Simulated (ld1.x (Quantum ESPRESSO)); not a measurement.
# A TM potential for Mn, from input to tests

Aim: build the potential from the settings below, then test how well it stands in for the atom: other configurations, scattering, ghost states and the plane-wave cutoff that it needs.

The numbers are computed with ld1.x (Quantum ESPRESSO) 7.5 (PBE, scalar-relativistic, spin-unpolarised reference atom).

### Step 1. The design

The settings as typed:

```
element                 : manganese (Mn, Z = 25)
type                    : norm-conserving Troullier–Martins (Kleinman–Bylander form)
frozen core             : [Ar]
valence charge          : 7
reference configuration : 3d5 4s1.75 4p0.25
partial waves           : 4s (bound): rc 1.95 bohr; 4p (bound): rc 2.40 bohr; 3d (bound): rc 1.35 bohr
local potential         : the d channel
core correction         : Bessel-smoothed model core, default radius (core density twice the valence density)
```

### Step 2. Generation

Input file Mn.in:

```
 &input
   title='Mn', zed=25., rel=1, dft='PBE', iswitch=3,
   config='[Ar] 3d5 4s1.75 4p0.25',
   nld=3, rlderiv=2.60, eminld=-3.0, emaxld=5.0, deld=0.02
 /
 &inputp
   pseudotype=2, tm=.true., lloc=2,
   nlcc=.true., new_core_ps=.true.,
   file_pseudopw='Mn.UPF', file_wfcaegen='ae.wfc', file_wfcncgen='nc.wfc', file_beta='beta', file_chi='chi'
 /
3
4S  1  0   1.75   0.00  1.95  1.95  0.0
4P  2  1   0.25   0.00  2.40  2.40  0.0
3D  3  2   5.00   0.00  1.35  1.35  0.0
 &test
   configts(1)='3d5 4s1.75 4p0.25'
 /
```

Launch:

```bash
$ ld1.x < Mn.in > Mn.out
```

The output, Mn.out (without the banner and most projector matrices):

```text
     Program LD1 v.7.5
     --------------------------- All-electron run ----------------------------

     Mn
     scalar relativistic calculation

     atomic number is 25.00
     dft =PBE   lsd =0 sic =0 latt =0  beta=0.20 tr2=1.0E-14
     Exchange-correlation= PBE
                           (   1   4   3   4   0   0   0)
     mesh =1187 r(mesh) = 100.09544 a.u. xmin = -7.00 dx = 0.01250
     1 Ry =  13.60569312 eV, c = 137.03599908

     n l     nl                  e(Ry)          e(Ha)          e(eV)
     1 0     1S 1( 2.00)      -472.5952      -236.2976     -6429.9852
     2 0     2S 1( 2.00)       -54.7096       -27.3548      -744.3616
     2 1     2P 1( 6.00)       -46.3485       -23.1743      -630.6035
     3 0     3S 1( 2.00)        -6.3438        -3.1719       -86.3122
     3 1     3P 1( 6.00)        -4.0444        -2.0222       -55.0273
     3 2     3D 1( 5.00)        -0.5284        -0.2642        -7.1890
     4 0     4S 1( 1.75)        -0.3953        -0.1976        -5.3781
     4 1     4P 1( 0.25)        -0.1163        -0.0581        -1.5823

     final scf error:  8.5E-15 reached in  27 iterations

     Etot =   -2316.525016 Ry,   -1158.262508 Ha,  -31517.928474 eV

     Ekin =    2342.090298 Ry,    1171.045149 Ha,   31865.761866 eV
     Encl =   -5529.128078 Ry,   -2764.564039 Ha,  -75227.619865 eV
     Eh   =     974.331787 Ry,     487.165893 Ha,   13256.459292 eV
     Exc  =    -103.819023 Ry,     -51.909512 Ha,   -1412.529767 eV

     normalization and overlap integrals

     s(1S/1S) =  1.000000  <r> =   0.0609  <r2> =    0.0050  r(max) =   0.0400
     s(2S/2S) =  1.000000  <r> =   0.2794  <r2> =    0.0922  r(max) =   0.2331
     s(2P/2P) =  1.000000  <r> =   0.2471  <r2> =    0.0751  r(max) =   0.1885
     s(3S/3S) =  1.000000  <r> =   0.8515  <r2> =    0.8371  r(max) =   0.7361
     s(3P/3P) =  1.000000  <r> =   0.9042  <r2> =    0.9647  r(max) =   0.7547
     s(3D/3D) =  1.000000  <r> =   1.2184  <r2> =    2.0065  r(max) =   0.7642
     s(4S/4S) =  1.000000  <r> =   3.0719  <r2> =   10.9697  r(max) =   2.5058
     s(4P/4P) =  1.000000  <r> =   4.4892  <r2> =   24.2361  r(max) =   3.3825

     ------------------------ End of All-electron run ------------------------

     --------------------- Generating NC pseudopotential ---------------------

      Generating local pot.: lloc=2, matching radius rcloc =   1.3500

      Computing core charge for nlcc:

       r > 1.07 : true rho core
      Core charge pseudized with two Bessel functions
      Integrated core pseudo-charge :  10.45

      Wfc   4S  rcut= 1.927  Using Troullier-Martins method

      Wfc   4P  rcut= 2.414  Using Troullier-Martins method

     ------------------- End of pseudopotential generation -------------------

     [... the all-electron block is printed once more ...]


     Computing logarithmic derivative in   2.58543
     Computing logarithmic derivative in   2.58543
     Computing the partial wave expansion
     R is outside the sphere for l=    0 j= 0.00
     R is outside the sphere for l=    1 j= 0.00
       no projector for channel:   2

     ---------------------- Testing the pseudopotential ----------------------

     Mn
     scalar relativistic calculation

     atomic number is 25.00   valence charge is  7.00
     dft =PBE   lsd =0 sic =0 latt =0  beta=0.20 tr2=1.0E-14
     mesh =1187 r(mesh) = 100.09544 xmin = -7.00 dx = 0.01250

     n l     nl             e AE (Ry)        e PS (Ry)    De AE-PS (Ry)
     3 2     3D   1( 5.00)       -0.52838       -0.52839        0.00000
     1 0     4S   1( 1.75)       -0.39528       -0.39528       -0.00000
     2 1     4P   1( 0.25)       -0.11629       -0.11629       -0.00000

     eps = 4.2E-15  iter = 16

     Etot =   -2316.525016 Ry,   -1158.262508 Ha,  -31517.928474 eV
     Etotps =   -49.619477 Ry,     -24.809739 Ha,    -675.107380 eV

     Ekin =      52.960836 Ry,      26.480418 Ha,     720.568885 eV
     Encl =    -100.798204 Ry,     -50.399102 Ha,   -1371.429434 eV
     Ehrt =      27.261884 Ry,      13.630942 Ha,     370.916830 eV
     Ecxc =     -29.885896 Ry,     -14.942948 Ha,    -406.618330 eV
     (Ecc =     -19.768226 Ry,      -9.884113 Ha,    -268.960411 eV)
     Epseu=       0.841903 Ry,       0.420951 Ha,      11.454669 eV

     ---------------------- End of pseudopotential test ----------------------
```

Wall time 4.1 s (1 thread of AMD EPYC 7R43, shared host). This counts the later configuration tests of the new file too.

All-electron and pseudo partial waves u(r) = r·R(r), from the program's wave files:

```csv
r (bohr),4p AE,4p PS
0.120,0.1004,0.0016
0.240,0.0591,0.0062
0.360,-0.0504,0.0138
0.480,-0.1367,0.0244
0.600,-0.1762,0.0377
0.720,-0.1741,0.0535
0.840,-0.1431,0.0717
0.960,-0.0950,0.0921
1.080,-0.0386,0.1146
1.200,0.0204,0.1390
1.320,0.0786,0.1652
1.440,0.1339,0.1931
1.560,0.1851,0.2226
1.680,0.2319,0.2533
1.800,0.2740,0.2847
1.920,0.3117,0.3160
2.040,0.3449,0.3462
2.160,0.3740,0.3743
2.280,0.3993,0.3993
2.400,0.4209,0.4209
2.520,0.4392,0.4392
2.640,0.4543,0.4543
2.760,0.4665,0.4665
2.880,0.4761,0.4761
3.000,0.4832,0.4832
3.120,0.4881,0.4881
```

### Step 3. Testing the new file in other configurations

Input file Mn.test.in:

```
 &input
   title='Mn', zed=25., rel=1, dft='PBE', iswitch=2,
   config='[Ar] 3d5 4s1.75 4p0.25'
 /
 &test
   file_pseudo='Mn.UPF', nconf=8,
   configts(1)='3d5 4s1.75 4p0.25',
   configts(2)='3d5 4s2 4p0',
   configts(3)='3d5 4s1 4p0',
   configts(4)='3d5 4s0 4p0',
   configts(5)='3d4 4s2 4p0',
   configts(6)='3d5 4s1.5 4p0',
   configts(7)='3d5 4s0 4p2',
   configts(8)='3d5 4s1 4p1'
 /
```

Launch:

```bash
$ ld1.x < Mn.test.in > Mn.test.out
```

Mn.test.out, the pseudopotential blocks, each with the warnings that came before it:

```text
     ---------------------- Testing the pseudopotential ----------------------

     Mn
     scalar relativistic calculation

     atomic number is 25.00   valence charge is  7.00
     dft =PBE   lsd =0 sic =0 latt =0  beta=0.20 tr2=1.0E-14
     mesh =1187 r(mesh) = 100.09544 xmin = -7.00 dx = 0.01250

     n l     nl             e AE (Ry)        e PS (Ry)    De AE-PS (Ry)
     3 2     3D   1( 5.00)       -0.52838       -0.52839        0.00000
     1 0     4S   1( 1.75)       -0.39528       -0.39528       -0.00000
     2 1     4P   1( 0.25)       -0.11629       -0.11629       -0.00000

     eps = 4.2E-15  iter = 16

     Etot =   -2316.525016 Ry,   -1158.262508 Ha,  -31517.928474 eV
     Etotps =   -49.619477 Ry,     -24.809739 Ha,    -675.107380 eV

     Ekin =      52.960836 Ry,      26.480418 Ha,     720.568885 eV
     Encl =    -100.798204 Ry,     -50.399102 Ha,   -1371.429434 eV
     Ehrt =      27.261884 Ry,      13.630942 Ha,     370.916830 eV
     Ecxc =     -29.885896 Ry,     -14.942948 Ha,    -406.618330 eV
     (Ecc =     -19.768226 Ry,      -9.884113 Ha,    -268.960411 eV)
     Epseu=       0.841903 Ry,       0.420951 Ha,      11.454669 eV

     ---------------------- End of pseudopotential test ----------------------

     ---------------------- Testing the pseudopotential ----------------------

     Mn
     [...]
     n l     nl             e AE (Ry)        e PS (Ry)    De AE-PS (Ry)
     3 2     3D   1( 5.00)       -0.49765       -0.49798        0.00032
     1 0     4S   1( 2.00)       -0.37535       -0.37531       -0.00004
     2 1     4P   1( 0.00)       -0.10072       -0.10072        0.00000

     eps = 7.1E-15  iter = 13

     Etot =   -2316.594182 Ry,   -1158.297091 Ha,  -31518.869530 eV
     Etotps =   -49.688647 Ry,     -24.844323 Ha,    -676.048477 eV
     dEtot_ae =      -0.069166 Ry
     dEtot_ps =      -0.069169 Ry,   Delta E=       0.000003 Ry

     [...]
     ---------------------- End of pseudopotential test ----------------------

     ---------------------- Testing the pseudopotential ----------------------

     Mn
     [...]
     n l     nl             e AE (Ry)        e PS (Ry)    De AE-PS (Ry)
     3 2     3D   1( 5.00)       -1.09569       -1.09116       -0.00453
     1 0     4S   1( 1.00)       -0.87298       -0.87385        0.00087
     2 1     4P   1( 0.00)       -0.52869       -0.52949        0.00080

     eps = 1.9E-15  iter = 12

     Etot =   -2315.975618 Ry,   -1157.987809 Ha,  -31510.453542 eV
     Etotps =   -49.069733 Ry,     -24.534867 Ha,    -667.627731 eV
     dEtot_ae =       0.549397 Ry
     dEtot_ps =       0.549744 Ry,   Delta E=      -0.000347 Ry

     [...]
     ---------------------- End of pseudopotential test ----------------------

     ---------------------- Testing the pseudopotential ----------------------

     Mn
     [...]
     n l     nl             e AE (Ry)        e PS (Ry)    De AE-PS (Ry)
     3 2     3D   1( 5.00)       -1.78734       -1.77985       -0.00749  !
     1 0     4S   1( 0.00)       -1.42860       -1.43323        0.00462
     2 1     4P   1( 0.00)       -1.02115       -1.02568        0.00454

     eps = 7.6E-16  iter = 12

     Etot =   -2314.829120 Ry,   -1157.414560 Ha,  -31494.854637 eV
     Etotps =   -47.920795 Ry,     -23.960397 Ha,    -651.995630 eV
     dEtot_ae =       1.695896 Ry
     dEtot_ps =       1.698682 Ry,   Delta E=      -0.002787 Ry

     [...]
     ---------------------- End of pseudopotential test ----------------------

     Warning: n=2, l=1 expected 0 nodes, found 1
     ---------------------- Testing the pseudopotential ----------------------

     Mn
     [...]
     n l     nl             e AE (Ry)        e PS (Ry)    De AE-PS (Ry)
     3 2     3D   1( 4.00)       -1.48633       -1.51545        0.02912  !
     1 0     4S   1( 2.00)       -0.99661       -0.99182       -0.00479
     2 1     4P   1( 0.00)       -0.61290       -0.61290        0.00000

     eps = 7.3E-15  iter = 20

     Etot =   -2315.624946 Ry,   -1157.812473 Ha,  -31505.682401 eV
     Etotps =   -48.706234 Ry,     -24.353117 Ha,    -662.682068 eV
     dEtot_ae =       0.900070 Ry
     dEtot_ps =       0.913244 Ry,   Delta E=      -0.013174 Ry

     [...]
     ---------------------- End of pseudopotential test ----------------------

     ---------------------- Testing the pseudopotential ----------------------

     Mn
     [...]
     n l     nl             e AE (Ry)        e PS (Ry)    De AE-PS (Ry)
     3 2     3D   1( 5.00)       -0.78360       -0.78158       -0.00202
     1 0     4S   1( 1.50)       -0.61587       -0.61610        0.00023
     2 1     4P   1( 0.00)       -0.30421       -0.30441        0.00020

     eps = 2.6E-15  iter = 12

     Etot =   -2316.347180 Ry,   -1158.173590 Ha,  -31515.508893 eV
     Etotps =   -49.441582 Ry,     -24.720791 Ha,    -672.686993 eV
     dEtot_ae =       0.177836 Ry
     dEtot_ps =       0.177895 Ry,   Delta E=      -0.000059 Ry

     [...]
     ---------------------- End of pseudopotential test ----------------------

     ---------------------- Testing the pseudopotential ----------------------

     Mn
     [...]
     n l     nl             e AE (Ry)        e PS (Ry)    De AE-PS (Ry)
     3 2     3D   1( 5.00)       -0.71261       -0.71196       -0.00065
     1 0     4S   1( 0.00)       -0.50652       -0.50688        0.00036
     2 1     4P   1( 2.00)       -0.20048       -0.20044       -0.00004

     eps = 8.5E-15  iter = 20

     Etot =   -2316.011362 Ry,   -1158.005681 Ha,  -31510.939855 eV
     Etotps =   -49.105474 Ry,     -24.552737 Ha,    -668.114016 eV
     dEtot_ae =       0.513654 Ry
     dEtot_ps =       0.514003 Ry,   Delta E=      -0.000349 Ry

     [...]
     ---------------------- End of pseudopotential test ----------------------

     ---------------------- Testing the pseudopotential ----------------------

     Mn
     [...]
     n l     nl             e AE (Ry)        e PS (Ry)    De AE-PS (Ry)
     3 2     3D   1( 5.00)       -0.61256       -0.61194       -0.00062
     1 0     4S   1( 1.00)       -0.44785       -0.44796        0.00012
     2 1     4P   1( 1.00)       -0.15570       -0.15568       -0.00002

     eps = 8.9E-15  iter = 20

     Etot =   -2316.310673 Ry,   -1158.155336 Ha,  -31515.012189 eV
     Etotps =   -49.405067 Ry,     -24.702534 Ha,    -672.190185 eV
     dEtot_ae =       0.214343 Ry
     dEtot_ps =       0.214410 Ry,   Delta E=      -0.000067 Ry

     [...]
     ---------------------- End of pseudopotential test ----------------------
```

The tests as a table, with energies relative to 3d5 4s1.75 4p0.25. A star marks tests that logged a warning.

```tsv
valence configuration	charge	ΔE all-electron (eV)	error AE − PS (meV)
3d5 4s2 4p0	0	-0.941	0.0
3d5 4s1 4p0	+1	7.475	-4.7
3d5 4s0 4p0	+2	23.074	-38
3d4 4s2 4p0 *	+1	12.246	-179
3d5 4s1.5 4p0	+0.5	2.420	-0.8
3d5 4s0 4p2	0	6.989	-4.7
3d5 4s1 4p1	0	2.916	-0.9
```

### Step 4. Logarithmic derivatives

Taken from the files of the generation run. The phase is arctan(r·u′/u) with u = r·R, unwrapped, with energies in Ry. A pole is an energy at which the radial function vanishes at the test radius. The pseudo phase is shifted by a multiple of π to meet the all-electron one at the reference energy. Levels narrower than the energy grid can be missing from the poles. The last column is the largest difference on the grid between −1 and +1 Ry.

| channel | radius (bohr) | reference (Ry) | poles AE | poles PS | window around the reference with phases within 0.05 rad (Ry) | largest difference near zero (rad) |
| --- | --- | --- | --- | --- | --- | --- |
| s | 2.58 | -0.40 | 1.72 | 1.35, 3.76 | below 1.4 | 0.026 |
| p | 2.58 | -0.12 | 2.70 | 2.34 | below 2.6 | 0.027 |
| d | 2.58 | -0.53 | -0.37, 4.35 | -0.37, 4.59 | below 1.3 | 0.012 |

Phases (rad) along the scan:

```csv
E (Ry),p AE,p PS,d AE,d PS
-3.00,1.338,1.329,1.350,1.350
-2.52,1.311,1.304,1.330,1.330
-2.04,1.275,1.270,1.301,1.301
-1.56,1.225,1.220,1.255,1.256
-1.08,1.145,1.141,1.150,1.151
-0.60,0.997,0.994,-0.358,-0.357
-0.12,0.644,0.644,-1.760,-1.759
0.36,-0.254,-0.267,-1.920,-1.915
0.84,-1.024,-1.050,-2.103,-2.091
1.32,-1.312,-1.340,-2.501,-2.456
1.80,-1.444,-1.476,-3.459,-3.348
2.28,-1.522,-1.562,-4.178,-4.117
2.76,-1.577,-1.631,-4.444,-4.410
3.24,-1.622,-1.701,-4.569,-4.545
3.72,-1.665,-1.796,-4.645,-4.624
4.20,-1.711,-1.975,-4.698,-4.678
4.68,-1.769,-2.548,-4.742,-4.720
```

### Step 5. Cutoff and ghost test in a Bessel basis

A separate test, outside the generator: the pseudo-atom's Hamiltonian at the reference potential is diagonalised in spherical Bessel functions j_l(qr) that vanish at 20 bohr, with q² up to the cutoff.

All-electron valence levels (Ry): 4s -0.3953, 4p -0.1163, 3d -0.5284. The lowest levels of each channel (Ry) by cutoff; the last column sums, over occupied levels, occupation times the distance from the level at 400 Ry. A positive value at high cutoff is not a bound level.

```csv
cutoff (Ry),s #1,s #2,p #1,p #2,d #1,f #1,Σ f·Δε (mRy)
8,-2.4071,-0.3775,-0.1161,0.0325,0.0398,0.0974,2871.9
15,-8.4539,-0.3913,-0.1164,0.0324,0.0387,0.0974,2842.3
25,-13.2633,-0.3948,-2.8554,-0.1163,0.0364,0.0974,2824.8
40,-15.7360,-0.3951,-5.4419,-0.1163,-0.0043,0.0974,2620.7
60,-16.6203,-0.3952,-6.9165,-0.1163,-0.3046,0.0974,1119.0
90,-16.8039,-0.3953,-7.3631,-0.1163,-0.5079,0.0974,102.7
120,-16.8054,-0.3953,-7.3930,-0.1163,-0.5277,0.0974,3.6
140,-16.8066,-0.3953,-7.3932,-0.1163,-0.5282,0.0974,0.9
180,-16.8081,-0.3953,-7.3942,-0.1163,-0.5283,0.0974,0.6
400,-16.8084,-0.3953,-7.3947,-0.1163,-0.5284,0.0974,0.0
```

The sum stays within 10 mRy from 120 Ry and within 1 mRy from 140 Ry. The sum leaves out empty levels, which can need more. Ghost test: ghost states, bound below the all-electron valence or empty levels of the same l: s at -228.7 eV, p at -100.6 eV.

### Step 6. Outcome

| quantity | value |
| --- | --- |
| cutoffs for 10 and 1 mRy, occupied levels | 120 Ry and 140 Ry |
| bound ghosts | s at -228.69 eV, p at -100.61 eV |
| largest test error (AE − PS) | -179 meV, for 3d4 4s2 4p0 (this test logged a warning) |
| largest phase difference near zero energy, channels read | 0.027 rad |

In words: A bound ghost (s, p) makes it unfit for use: electrons can fall into a state that the atom doesn't have. By total energies transferability is poor: the largest error is 179 meV on 12.2 eV, for 3d4 4s2 4p0. By its cutoff, 120 Ry for the looser tolerance, it is hard. The slowest occupied level is 3d: taken alone it needs 120 Ry to come within 1 mRy, against 21 Ry for 4s. Near zero energy the phases of the channels with partial waves agree within 0.027 rad.
